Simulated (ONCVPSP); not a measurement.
# Pseudopotential generation for cobalt: ONCV, PBEsol

Do these settings give a usable potential? It is generated, then checked for transferability, scattering, ghosts and hardness.

Program: ONCVPSP 4.0.1.1 (patched build). Reference atom: PBEsol, scalar-relativistic, spherical and spin-unpolarised. All values are calculated.

## Step 1: The atom and the settings

The settings as typed:

| Item | Value |
| --- | --- |
| element | cobalt (Co, Z = 27) |
| type | optimised norm-conserving Vanderbilt (ONCV) |
| frozen core | [Ne] |
| valence charge | 17 |
| reference configuration | 3s2 3p6 3d7.5 4s1.5 |
| partial waves | 3s+4s: rc 1.10 bohr, ncon 4, nbas 8, qcut 9.1 1/bohr, 2 projectors; 3p: rc 0.75 bohr, ncon 5, nbas 8, qcut 11.5 1/bohr, 2 projectors, debl 0.3 Ha; 3d: rc 1.40 bohr, ncon 4, nbas 8, qcut 13.5 1/bohr, 3 projectors, debl 1 Ha |
| local potential | polynomial inside 0.55 bohr (lpopt 5, dvloc0 3 Ha) |
| core correction | Teter function, fcfact 5.75, rcfact 1 |

## Step 2: Generating the potential

Co.dat reads:

```
# ATOM AND REFERENCE CONFIGURATION
# atsym  z   nc   nv     iexc    psfile
  Co 27.00    3    4  -116133      upf
#
#   n    l    f
    1    0    2.00
    2    0    2.00
    2    1    6.00
    3    0    2.00
    3    1    6.00
    3    2    7.50
    4    0    1.50
#
# PSEUDOPOTENTIAL AND OPTIMIZATION
# lmax
    2
#
#   l,   rc,      ep,       ncon, nbas, qcut
    0    1.10    0.00    4    8    9.10
    1    0.75    0.00    5    8   11.50
    2    1.40    0.00    4    8   13.50
#
# LOCAL POTENTIAL
# lloc, lpopt,  rc(5),   dvloc0
    4    5    0.55    3.00
#
# VANDERBILT-KLEINMAN-BYLANDER PROJECTORs
# l, nproj, debl
    0    2    1.30
    1    2    0.30
    2    3    1.00
#
# MODEL CORE CHARGE
# icmod, fcfact, rcfact
    3    5.75    1.00
#
# LOG DERIVATIVE ANALYSIS
# epsh1, epsh2, depsh
   -5.00    5.00    0.04
#
# OUTPUT GRID
# rlmax, drl
    6.00    0.01
#
# TEST CONFIGURATIONS
# ncnf
    4
# nvcnf
#   n    l    f
    4
    3    0    2.00
    3    1    6.00
    3    2    7.00
    4    0    2.00
#
    4
    3    0    2.00
    3    1    6.00
    3    2    7.00
    4    0    1.00
#
    4
    3    0    2.00
    3    1    6.00
    3    2    7.00
    4    0    0.00
#
    4
    3    0    2.00
    3    1    6.00
    3    2    8.00
    4    0    1.00
#
```

Started as:

```sh
oncvpsp.x < Co.dat > Co.out
```

The output, Co.out (without the consistency checks and plot data):

```text
ONCVPSP  (Optimized Norm-Conservinng Vanderbilt PSeudopotential)
scalar-relativistic version 4.0.1.1, modified

#   n    l    f        energy (Ha)
    1    0    2.00    -2.7866909E+02
    2    0    2.00    -3.2896931E+01
    2    1    6.00    -2.8171345E+01
    3    0    2.00    -3.6581896E+00
    3    1    6.00    -2.3148988E+00
    3    2    7.50    -2.2307412E-01
    4    0    1.50    -1.8026508E-01

Reference configufation results
  iterations    33
  all-electron total energy (Ha)   -1.39193744D+03

Begin loop to  construct optimized pseudo wave functions
and semi-local pseudopoentials for all angular momenta

Calculating optimized projector #   1

 for l=   0

    Fraction of norm inside rc  0.869661
    Optimizing pswf for qcut=   9.11 a_B^-1,  ecut=  41.51 Ha
    Residual kinetic energy error=  2.10D-04 Ha

    Energy error per electron        Cutoff
         Ha          eV             Ha
         0.01000     0.27211       27.60
         0.00100     0.02721       35.97
         0.00010     0.00272       63.01
         0.00001     0.00027      146.71

Calculating optimized projector #   2

 for l=   0

    Fraction of norm inside rc  0.026749
    Optimizing pswf for qcut=   9.11 a_B^-1,  ecut=  41.51 Ha
    Residual kinetic energy error=  4.69D-05 Ha

    Energy error per electron        Cutoff
         Ha          eV             Ha
         0.01000     0.27211        9.50
         0.00100     0.02721       29.89
         0.00010     0.00272       38.78
         0.00001     0.00027       65.37

WARNING wellstate: negative energy specified for n= 4 l=  1
WARNING scattering state with energy  0.25000000
WARNING will be used for the first projector

   Wellstate for l =  1  n =  4
     eigenvalue =   0.2500
     asymptotic potential =   0.7500
     half-point radius =  3.5174

Calculating optimized projector #   1

 for l=   1

    Fraction of norm inside rc  0.467539
    Optimizing pswf for qcut=  11.52 a_B^-1,  ecut=  66.41 Ha
    Residual kinetic energy error=  1.91D-03 Ha

    Energy error per electron        Cutoff
         Ha          eV             Ha
         0.01000     0.27211       31.26
         0.00100     0.02721       75.98
         0.00010     0.00272      253.51
         0.00001     0.00027      319.67

Calculating optimized projector #   2

 for l=   1

    Fraction of norm inside rc  0.034723
    Optimizing pswf for qcut=  11.52 a_B^-1,  ecut=  66.41 Ha
    Residual kinetic energy error=  3.18D-04 Ha

    Energy error per electron        Cutoff
         Ha          eV             Ha
         0.01000     0.27211       20.73
         0.00100     0.02721       31.69
         0.00010     0.00272      223.34
         0.00001     0.00027      429.69

   Wellstate for l =  2  n =  4
     eigenvalue =   0.7769
     asymptotic potential =   1.2769
     half-point radius =  3.4771

   Wellstate for l =  2  n =  5
     eigenvalue =   1.7769
     asymptotic potential =   2.2769
     half-point radius =  3.8545

Calculating optimized projector #   1

 for l=   2

    Fraction of norm inside rc  0.747170
    Optimizing pswf for qcut=  13.51 a_B^-1,  ecut=  91.24 Ha
    Residual kinetic energy error=  8.85D-07 Ha

    Energy error per electron        Cutoff
         Ha          eV             Ha
         0.01000     0.27211       50.16
         0.00100     0.02721       60.99
         0.00010     0.00272       69.62
         0.00001     0.00027       76.98

Calculating optimized projector #   2

 for l=   2

    Fraction of norm inside rc  0.108876
    Optimizing pswf for qcut=  13.51 a_B^-1,  ecut=  91.24 Ha
    Residual kinetic energy error=  1.25D-08 Ha

    Energy error per electron        Cutoff
         Ha          eV             Ha
         0.01000     0.27211       45.64
         0.00100     0.02721       57.66
         0.00010     0.00272       67.60
         0.00001     0.00027       75.42

Calculating optimized projector #   3

 for l=   2

    Fraction of norm inside rc  0.073064
    Optimizing pswf for qcut=  13.51 a_B^-1,  ecut=  91.24 Ha
    Residual kinetic energy error=  3.66D-08 Ha

    Energy error per electron        Cutoff
         Ha          eV             Ha
         0.01000     0.27211       46.70
         0.00100     0.02721       59.27
         0.00010     0.00272       69.43
         0.00001     0.00027       77.67

Construct Vanderbilt / Kleinmman-Bylander projectors

B matrix Hermiticity error, ll=   0
   1   2    3.4386E-04

  Orthonormal projector coefficients  2.7351E+01  3.4169E+00

B matrix Hermiticity error, ll=   1
   1   2    2.9524E-04

  Orthonormal projector coefficients  4.1649E+01  1.0994E+01

B matrix Hermiticity error, ll=   2
   1   2    1.0757E-04
   1   3   -1.7638E-04
   2   3    4.5721E-05

  Orthonormal projector coefficients -4.4594E+00 -4.3232E+00  3.2206E+00

Model core correction analysis
  based on d2Exc/dn_idn_j

d2excae - all-electron derivatives

   -4.207128D-02   -3.907804D-02   -2.753814D-02   -1.764279D-03
   -3.907824D-02   -3.746591D-02   -2.722357D-02   -2.156740D-03
   -2.753855D-02   -2.722381D-02   -2.479715D-02   -7.604180D-03
   -1.764212D-03   -2.156555D-03   -7.601429D-03   -3.423498D-02

d2excps - pseudofunction derivatives with no core correction

   -4.734988D-02   -4.094424D-02   -2.969704D-02   -2.194523D-03
   -4.094507D-02   -3.929613D-02   -3.001866D-02   -2.290915D-03
   -2.969749D-02   -3.001888D-02   -2.628447D-02   -7.631609D-03
   -2.194635D-03   -2.290734D-03   -7.628859D-03   -3.426400D-02

rms 2nd derivative error    2.027140E-03

rmatch, rhocmatch    0.3967   48.0139

Teter function model core charge with specified parameters

d2excps - pseudofunction derivatives with core correction

   -4.187189D-02   -3.969289D-02   -2.949973D-02   -1.844437D-03
   -3.969296D-02   -3.874445D-02   -2.984739D-02   -2.212932D-03
   -2.950001D-02   -2.984762D-02   -2.619258D-02   -7.620688D-03
   -1.844366D-03   -2.212748D-03   -7.617939D-03   -3.424158D-02

rms 2nd derivative error    1.271349E-03

Pseudoatom total energy -143.911487

Diagnostic tests using Vanderbilt-Kleinman-Bylander pseudopotentials
  1 or more projectors used as specified by nproj input data

   l    rcore       rmatch      e in        delta e   norm test  slope test

   0   1.1033030   1.1368017  -3.6581896  -0.0000076   1.0001888   1.0001942
   0   1.1033030   1.1368017  -0.1802651   0.0000072   1.0000765   1.0000673

   1   0.7523571   0.7752003  -2.3148988  -0.0000617   1.0001893   1.0003074
   1   0.7523571   0.7752003   0.2500000   0.0000560   1.0004845   1.0004845

   2   1.4015675   1.4441222  -0.2230741  -0.0000011   1.0001161   1.0001263
   2   1.4015675   1.4441222   0.7769259   0.0000002   1.0002339   1.0002339
   2   1.4015675   1.4441222   1.7769259   0.0000267   1.0002557   1.0002557

 Testing for bound ghosts
   n   l    E NL Schr. Eq   E Basis Diag.   E Cutoff

   1   0       -3.658197       -3.658164    216.24
   2   0       -0.180258        0.149881    216.24

   2   1       -2.314960       -2.297630    532.58

   3   2       -0.223075       -0.218370    225.65

 Testing for highly-localized positive-energy ghosts
       l    <radius>/rc     E Basis Diag.   E Cutoff

       0        0.713994       12.281713    216.24  WARNING - GHOST(+)

Test configuration 0

   n   l     f        eae           eps        diff
   1   0  2.0000 -278.66909452
   2   0  2.0000  -32.89693092
   2   1  6.0000  -28.17134545
   3   0  2.0000   -3.65818957   -3.65819712   -7.55D-06
   3   1  6.0000   -2.31489876   -2.31496041   -6.17D-05
   3   2  7.5000   -0.22307412   -0.22307526   -1.14D-06
   4   0  1.5000   -0.18026508   -0.18025790    7.18D-06

    Total energies and differences
      AE_ref= -1.39193744D+03  AE_tst= -1.39193744D+03  dif=  0.00D+00
      PS_ref= -1.43911487D+02  PS_tst= -1.43911487D+02  dif=  1.14D-13
      PSP excitation error= -1.14D-13

Test configuration 1

   n   l     f        eae           eps        diff
   1   0  2.0000 -278.76397181
   2   0  2.0000  -33.00363803
   2   1  6.0000  -28.27691133
   3   0  2.0000   -3.75348965   -3.75353317   -4.35D-05
   3   1  6.0000   -2.40746673   -2.40774090   -2.74D-04
   3   2  7.0000   -0.30244096   -0.30204473    3.96D-04
   4   0  2.0000   -0.20173199   -0.20181218   -8.02D-05

    Total energies and differences
      AE_ref= -1.39193744D+03  AE_tst= -1.39190198D+03  dif=  3.55D-02
      PS_ref= -1.43911487D+02  PS_tst= -1.43876144D+02  dif=  3.53D-02
      PSP excitation error=  1.17D-04

Test configuration 2

   n   l     f        eae           eps        diff
   1   0  2.0000 -279.09026526
   2   0  2.0000  -33.32272460
   2   1  6.0000  -28.59660549
   3   0  2.0000   -4.07783580   -4.07790720   -7.14D-05
   3   1  6.0000   -2.73232393   -2.73249244   -1.69D-04
   3   2  7.0000   -0.62431928   -0.62413181    1.87D-04
   4   0  1.0000   -0.46887389   -0.46892618   -5.23D-05

    Total energies and differences
      AE_ref= -1.39193744D+03  AE_tst= -1.39156955D+03  dif=  3.68D-01
      PS_ref= -1.43911487D+02  PS_tst= -1.43543608D+02  dif=  3.68D-01
      PSP excitation error=  1.18D-05

Test configuration 3

   n   l     f        eae           eps        diff
   1   0  2.0000 -279.46978424
   2   0  2.0000  -33.69111342
   2   1  6.0000  -28.96592460
   3   0  2.0000   -4.45274465   -4.45298986   -2.45D-04
   3   1  6.0000   -3.10755214   -3.10764315   -9.10D-05
   3   2  7.0000   -0.99352301   -0.99367826   -1.55D-04

    Total energies and differences
      AE_ref= -1.39193744D+03  AE_tst= -1.39095592D+03  dif=  9.82D-01
      PS_ref= -1.43911487D+02  PS_tst= -1.42929915D+02  dif=  9.82D-01
      PSP excitation error= -5.30D-05

Test configuration 4

   n   l     f        eae           eps        diff
   1   0  2.0000 -278.59022778
   2   0  2.0000  -32.80840336
   2   1  6.0000  -28.08378250
   3   0  2.0000   -3.57704780   -3.57694342    1.04D-04
   3   1  6.0000   -2.23596774   -2.23571790    2.50D-04
   3   2  8.0000   -0.15646186   -0.15653325   -7.14D-05
   4   0  1.0000   -0.16090439   -0.16080121    1.03D-04

    Total energies and differences
      AE_ref= -1.39193744D+03  AE_tst= -1.39194663D+03  dif= -9.19D-03
      PS_ref= -1.43911487D+02  PS_tst= -1.43920686D+02  dif= -9.20D-03
      PSP excitation error=  8.12D-06
```

Run time: 7.1 s. Hardware: 1 thread of Neoverse-N1, shared host.

The projector energies used in the p channel were -2.315, 0.250 Ha; the program set a typed value aside.

Partial waves on a coarse radial grid (AE all-electron, PS pseudo):

| r (bohr) | 3d AE | 3d PS |
| --- | --- | --- |
| 0.070 | 0.0344 | 0.0054 |
| 0.140 | 0.1620 | 0.0409 |
| 0.210 | 0.3381 | 0.1260 |
| 0.280 | 0.5145 | 0.2637 |
| 0.350 | 0.6648 | 0.4394 |
| 0.420 | 0.7796 | 0.6270 |
| 0.490 | 0.8588 | 0.7972 |
| 0.560 | 0.9064 | 0.9267 |
| 0.630 | 0.9280 | 1.0037 |
| 0.700 | 0.9299 | 1.0290 |
| 0.770 | 0.9175 | 1.0135 |
| 0.840 | 0.8950 | 0.9716 |
| 0.910 | 0.8660 | 0.9181 |
| 0.980 | 0.8329 | 0.8631 |
| 1.050 | 0.7974 | 0.8122 |
| 1.120 | 0.7610 | 0.7668 |
| 1.190 | 0.7246 | 0.7262 |
| 1.260 | 0.6886 | 0.6889 |
| 1.330 | 0.6536 | 0.6536 |
| 1.400 | 0.6199 | 0.6198 |
| 1.470 | 0.5875 | 0.5875 |
| 1.540 | 0.5567 | 0.5566 |
| 1.610 | 0.5273 | 0.5272 |
| 1.680 | 0.4995 | 0.4994 |
| 1.750 | 0.4731 | 0.4731 |
| 1.820 | 0.4482 | 0.4482 |

Densities times 4π (e/bohr³); a dash where the program caps the true core:

| r (bohr) | pseudo valence | true core | model core |
| --- | --- | --- | --- |
| 0.070 | 10.49 | – | 250.1 |
| 0.210 | 21.52 | – | 110.9 |
| 0.350 | 40.88 | 100 | 18.6 |
| 0.490 | 53.31 | 10.64 | 0.6412 |
| 0.630 | 47.05 | 1.04 | 0.003977 |
| 0.770 | 31.14 | 0.09933 | 0.0001637 |
| 0.910 | 17.77 | 0.009532 | 0.0001682 |
| 1.050 | 9.707 | 0.0009225 | 2.387e-05 |
| 1.190 | 5.416 | 9.038e-05 | 7.13e-08 |
| 1.330 | 3.151 | 8.951e-06 | 0 |
| 1.470 | 1.92 | 9.034e-07 | 0 |
| 1.610 | 1.23 | 1e-07 | 0 |
| 1.750 | 0.8291 | 0 | 0 |

## Step 3: The configuration tests of the same run

Excitation and ionisation energies from 3s2 3p6 3d7.5 4s1.5, with the error of the potential.

```tsv
valence configuration	charge	ΔE all-electron (eV)	error AE − PS (meV)
3s2 3p6 3d7 4s2	0	0.965	+3.2
3s2 3p6 3d7 4s1	+1	10.011	+0.3
3s2 3p6 3d7 4s0	+2	26.708	-1.4
3s2 3p6 3d8 4s1	0	-0.250	+0.2
```

## Step 4: Does it scatter like the atom?

Taken from the files of the generation run. The phase is arctan(r·R′/R) of the radial function R, unwrapped, with energies in Ha. A pole is an energy at which the radial function vanishes at the test radius. The pseudo phase is shifted by a multiple of π to meet the all-electron one at the reference energy. Levels narrower than the energy grid can be missing from the poles. The last column is the largest difference on the grid between −0.5 and +0.5 Ha.

```tsv
channel	radius (bohr)	reference (Ha)	poles AE	poles PS	window around the reference with phases within 0.05 rad (Ha)	largest difference near zero (rad)
s	1.12	-0.18	-2.04	-2.04	the whole range	0.000
p	0.76	-2.31	none	none	the whole range	0.000
d	1.42	-0.22	0.52	0.52	the whole range	0.000
```

Phases (rad) along the scan:

| E (Ha) | s AE | s PS | p AE | p PS |
| --- | --- | --- | --- | --- |
| -4.96 | -0.307 | -0.307 | -0.219 | -0.220 |
| -4.48 | -0.811 | -0.811 | -0.387 | -0.387 |
| -4.00 | -1.123 | -1.123 | -0.543 | -0.543 |
| -3.52 | -1.307 | -1.307 | -0.682 | -0.682 |
| -3.04 | -1.423 | -1.423 | -0.803 | -0.803 |
| -2.56 | -1.505 | -1.505 | -0.906 | -0.906 |
| -2.08 | -1.566 | -1.566 | -0.994 | -0.994 |
| -1.60 | -1.616 | -1.616 | -1.068 | -1.068 |
| -1.12 | -1.660 | -1.660 | -1.131 | -1.131 |
| -0.64 | -1.699 | -1.699 | -1.186 | -1.186 |
| -0.16 | -1.737 | -1.737 | -1.233 | -1.233 |
| 0.32 | -1.775 | -1.775 | -1.274 | -1.274 |
| 0.80 | -1.816 | -1.816 | -1.310 | -1.310 |
| 1.28 | -1.860 | -1.861 | -1.342 | -1.342 |
| 1.76 | -1.912 | -1.912 | -1.370 | -1.370 |
| 2.24 | -1.973 | -1.973 | -1.396 | -1.396 |
| 2.72 | -2.049 | -2.050 | -1.419 | -1.419 |
| 3.20 | -2.149 | -2.151 | -1.441 | -1.441 |
| 3.68 | -2.284 | -2.289 | -1.460 | -1.460 |
| 4.16 | -2.473 | -2.483 | -1.479 | -1.479 |
| 4.64 | -2.737 | -2.757 | -1.496 | -1.496 |

## Step 5: Plane-wave cutoff and ghosts

Read off the output, the cutoffs (Ha) at which the residual kinetic energy of the hardest occupied pseudo-wave falls to 1 and 0.1 mHa per electron: 76 Ha and 254 Ha.

The program's own ghost test: no bound ghost flagged; GHOST(+) flagged for s at 334.2 eV.

Cutoff (Ha) at which the first wave of each channel reaches a given error (Ha per electron):

| error | s | p | d |
| --- | --- | --- | --- |
| 1.0e-02 | 27.6 | 31.3 | 50.2 |
| 3.2e-03 | 32.1 | 60.2 | 55.9 |
| 1.0e-03 | 36.0 | 76.0 | 61.0 |
| 3.2e-04 | 39.8 | 142.5 | 65.5 |
| 1.0e-04 | 63.0 | 253.5 | 69.6 |
| 3.2e-05 | 130.9 | 291.3 | 73.3 |
| 1.0e-05 | 146.7 | 319.7 | 77.0 |

## Step 6: What came out

```
                                                quantity                          value
  cutoffs for 1 and 0.1 mHa per electron, occupied waves               76 Ha and 254 Ha
                                            bound ghosts                     none found
                                          GHOST(+) flags                    s at 334 eV
                            largest test error (AE − PS)  +3.2 meV, for 3s2 3p6 3d7 4s2
largest phase difference near zero energy, channels read                      0.000 rad
 rms error of d²Exc/dn², without and with the model core              2.03 and 1.27 mHa
                 projector energies reset by the program            p: -2.315, 0.250 Ha
```

By total energies transferability is very good: the largest error is 3.2 meV on 1.0 eV, for 3s2 3p6 3d7 4s2. The potential is very hard: the looser tolerance needs 76 Ha. The tighter tolerance needs 254 Ha, and converged work needs a cutoff nearer that. At the looser tolerance the 3p wave is the slowest; 3d needs 61 Ha. The program's ghost test flags no bound state. Near zero energy the phases of the channels with partial waves agree within 0.001 rad. The program also flags highly localised states, GHOST(+) (s).
